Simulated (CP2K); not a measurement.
# SnH4 (SMILES [SnH4]): HF/3-21G

What is the vertical ionisation energy of SnH4 at HF/3-21G? 

The calculation is run with CP2K 2026.2.

8 further runs of the same task are left out: 7 that didn't finish, 1 set aside as unsound or not needed.

### Step 1. Starting point

The species is SnH4 (5 atoms), meant as a singlet with charge 0. SMILES: `[SnH4]`. Geometry: relaxed at PBE0-D4/def2-TZVP.

Bond lengths: Sn1–H2 1.704 Å, Sn1–H3 1.704 Å, Sn1–H4 1.704 Å, Sn1–H5 1.704 Å. Angles: H2–Sn1–H3 109.5°, H2–Sn1–H4 109.5°, H2–Sn1–H5 109.5°, H3–Sn1–H4 109.5°, H3–Sn1–H5 109.5°, H4–Sn1–H5 109.5°.

### Step 2. A single-point energy at HF/3-21G

Input file molecule.xyz:

```xyz
5

Sn     0.000030     0.000010     0.000040
H      0.823920    -0.853480     1.222940
H     -1.563610     0.403420     0.543140
H     -0.116810    -0.974610    -1.392490
H      0.856470     1.424640    -0.373640
```

Input file run.inp:

```
&global
  project_name run
  run_type ENERGY
  print_level MEDIUM
&end

&force_eval
  method Quickstep
  &dft
    basis_set_file_name ./3_21g.basis
    potential_file_name POTENTIAL
    charge 0
    multiplicity 1
    &qs
      method GAPW
      eps_default 1.0E-10
    &end
    &mgrid
      cutoff 280
      rel_cutoff 50
      ngrids 4
    &end
    &poisson
      periodic NONE
      poisson_solver MULTIPOLE
    &end
    &scf
      scf_guess ATOMIC
      eps_scf 1.0E-07
      max_scf 80
      added_mos 5
      &diagonalization
        algorithm STANDARD
      &end
      &mixing
        method DIRECT_P_MIXING
        alpha 0.4
      &end
    &end
    &xc
      &xc_functional NONE
      &end
      &hf
        fraction 1
        &screening
          eps_schwarz 1.0E-10
          screen_on_initial_p F
        &end
        &interaction_potential
          potential_type COULOMB
        &end
        &memory
          max_memory 1050
        &end
      &end
    &end
    &print
      &moments
        periodic F
        reference COM
        max_moment 1
      &end
      &mo ON
        energies T
        occupation_numbers T
        ndigits 6
        &each
          qs_scf 0
        &end
        add_last NUMERIC
      &end
      &lowdin ON
      &end
      &hirshfeld OFF
      &end
    &end
  &end
  &subsys
    &cell
      abc [angstrom] 9.4 9.4 9.6
      periodic NONE
    &end
    &topology
      coord_file_name molecule.xyz
      coord_file_format XYZ
      &center_coordinates
      &end
    &end
    &kind Sn
      basis_set 3-21G
      potential ALL
      lebedev_grid 194
      radial_grid 100
      &potential
        10 20 20
        0.50000000 0
      &end
    &end
    &kind H
      basis_set 3-21G
      potential ALL
      lebedev_grid 194
      radial_grid 100
    &end
  &end
&end
```

Command:

```bash
$ OMP_NUM_THREADS=1 cp2k.psmp -i run.inp > run.out 2>&1
```

Output:

```text
CP2K| version string:                                       CP2K version 2026.2
[...]
 GLOBAL| Method name                                                        CP2K
[...]
 GLOBAL| Run type                                                         ENERGY
[...]
 DFT| Spin restricted Kohn-Sham (RKS) calculation                            RKS
 DFT| Multiplicity                                                             1
[...]
 DFT| Charge                                                                   0
[...]
 QS| Method:                                                                GAPW
[...]
 QS| Density cutoff [a.u.]:                                                140.0
[...]
 QS| Relative density cutoff [a.u.]:                                        25.0
[...]
                             - Atoms:                                          5
[...]
                             - Spherical basis functions:                     39
[...]
 Number of electrons:                                                         54
[...]
     1 P_Mix/Diag. 0.40E+00    1.2     0.34529499     -5998.4605656230 -6.00E+03
[...]
    11 DIIS/Diag.  0.78E-07    0.2     0.00000008     -5998.5470218546 -4.55E-12
  *** SCF run converged in    11 steps ***
[...]
  Overlap energy of the core charge distribution:               0.00000013980002
  Self energy of the core charge distribution:              -1416.11585470486853
  Core Hamiltonian energy:                                  -5177.37531732042589
  Hartree energy:                                             303.31943019557150
  Exchange-correlation energy:                                  0.00000000000000
  Hartree-Fock Exchange energy:                              -160.04039442326416
[...]
                     Mulliken Population Analysis
 #  Atom  Element  Kind  Atomic population                           Net charge
       1     Sn       1         49.091521                              0.908479
       2     H        2          1.227437                             -0.227437
       3     H        2          1.226814                             -0.226814
       4     H        2          1.227107                             -0.227107
       5     H        2          1.227121                             -0.227121
 # Total charge                             54.000000                 -0.000000
[...]
  Dipole moment [Debye]
    X= -0.2924160E-02 Y=  0.1840834E-02 Z= -0.6239517E-03  Total=      0.0035112
 ENERGY| Total FORCE_EVAL ( QS ) energy [hartree]          -5998.547021854590639
[...]
```

It took 3.9 s on 1 thread of Arm Neoverse V2, shared host; peak memory 0.46 GiB.

### Step 3. The doublet cation at the same level

molecule.xyz is that of step 2.

Input file job.inp:

```
&global
  project_name job
  run_type ENERGY
  print_level MEDIUM
&end global

&force_eval
  method QS
  &dft
    basis_set_file_name ./3_21g.basis
    potential_file_name POTENTIAL
    charge 1
    multiplicity 2
    unrestricted_kohn_sham T
    ! Quickstep
    &qs
      method GAPW
      eps_default 1.0E-10
    &end qs
    ! plane-wave cutoff in Ry
    &mgrid
      cutoff 280
      rel_cutoff 50
      ngrids 4
    &end mgrid
    &poisson
      periodic NONE
      poisson_solver MULTIPOLE
    &end poisson
    &scf
      scf_guess ATOMIC
      eps_scf 1.0E-07
      max_scf 150
      added_mos 5
      &diagonalization
        algorithm STANDARD
      &end diagonalization
      &mixing
        method DIRECT_P_MIXING
        alpha 0.4
      &end mixing
    &end scf
    &xc
      &xc_functional NONE
      &end xc_functional
      &hf
        fraction 1
        &screening
          eps_schwarz 1.0E-10
        &end screening
        &memory
          max_memory 1050
        &end memory
      &end hf
    &end xc
    ! extra output
    &print
      &moments
        periodic F
        reference COM
        max_moment 1
      &end moments
      &mo ON
        energies T
        occupation_numbers T
        ndigits 6
        &each
          qs_scf 0
        &end each
        add_last NUMERIC
      &end mo
      &lowdin ON
      &end lowdin
      &hirshfeld OFF
      &end hirshfeld
    &end print
  &end dft
  &subsys
    ! box in angstrom
    &cell
      abc 9.4 9.4 9.6
      periodic NONE
    &end cell
    &topology
      coord_file_name molecule.xyz
      coord_file_format XYZ
      &center_coordinates
      &end center_coordinates
    &end topology
    &kind Sn
      basis_set 3-21G
      potential ALL
      lebedev_grid 194
      radial_grid 100
      &potential
        10 20 20
        0.50000000 0
      &end potential
    &end kind
    &kind H
      basis_set 3-21G
      potential ALL
      lebedev_grid 194
      radial_grid 100
    &end kind
  &end subsys
&end force_eval
```

Command:

```bash
$ OMP_NUM_THREADS=1 cp2k.psmp -i job.inp > job.out 2>&1
```

Output:

```text
CP2K| version string:                                       CP2K version 2026.2
[...]
 GLOBAL| Method name                                                        CP2K
[...]
 GLOBAL| Run type                                                         ENERGY
[...]
 DFT| Spin unrestricted (spin-polarized) Kohn-Sham calculation               UKS
 DFT| Multiplicity                                                             2
[...]
 DFT| Charge                                                                   1
[...]
 QS| Method:                                                                GAPW
[...]
 QS| Density cutoff [a.u.]:                                                140.0
[...]
 QS| Relative density cutoff [a.u.]:                                        25.0
[...]
                             - Atoms:                                          5
[...]
                             - Spherical basis functions:                     39
[...]
 Number of electrons:                                                         27
[...]
     1 P_Mix/Diag. 0.40E+00    1.3     0.25261199     -5928.8246915294 -5.93E+03
[...]
    54 DIIS/Diag.  0.29E-06    0.3     0.00000008     -5998.1390038537 -1.27E-11
  *** SCF run converged in    54 steps ***
[...]
  Overlap energy of the core charge distribution:               0.00000013980002
  Self energy of the core charge distribution:              -1416.11585470486853
  Core Hamiltonian energy:                                  -5177.58074750578089
  Hartree energy:                                             303.74508114028572
  Exchange-correlation energy:                                  0.00000000000000
  Hartree-Fock Exchange energy:                              -159.77533764546101
[...]
  Ideal and single determinant S**2 :                    0.750000       0.762786
[...]
                     Mulliken Population Analysis
 #  Atom  Element  Kind  Atomic population (alpha,beta) Net charge  Spin moment
       1     Sn       1        24.432432    24.472743     1.094825    -0.040310
       2     H        2         0.577784     0.502546    -0.080330     0.075238
       3     H        2         0.831844     0.023704     0.144452     0.808139
       4     H        2         0.579595     0.499352    -0.078947     0.080244
       5     H        2         0.578344     0.501655    -0.080000     0.076689
 # Total charge and spin       27.000000    26.000000     1.000000     1.000000
[...]
  Dipole moment [Debye]
    X= -0.2365830E+01 Y=  0.6091069E+00 Z=  0.8125620E+00  Total=      2.5745716
 ENERGY| Total FORCE_EVAL ( QS ) energy [hartree]          -5998.139003853731992
[...]
```

It took 17 s on 1 thread of Arm Neoverse V2, shared host; peak memory 0.48 GiB.

### Step 4. What came out

At HF/3-21G:

```
                                          quantity           value
                        singlet SnH4: total energy  -5998.54702 Eh
                       singlet SnH4: dipole moment          0.00 D
                         singlet SnH4: HOMO energy       -12.15 eV
                         singlet SnH4: LUMO energy         4.16 eV
                       singlet SnH4: HOMO–LUMO gap        16.31 eV
                      doublet cation: total energy  -5998.13900 Eh
doublet cation: HOMO energy (highest over α and β)       -18.08 eV
 doublet cation: LUMO energy (lowest over α and β)       -10.21 eV
                              doublet cation: ⟨S²⟩           0.763
vertical ionisation energy (to the doublet cation)       11.103 eV
```

**Reading.** Removing an electron at fixed nuclei costs 11.10 eV (256 kcal/mol). −ε(HOMO) before ionisation, 12.15 eV, is 1.05 eV above this ionisation energy. Relativity is left out (singlet SnH4) although the molecule holds a heavy atom. Relativity is left out (doublet cation) although the molecule holds a heavy atom.
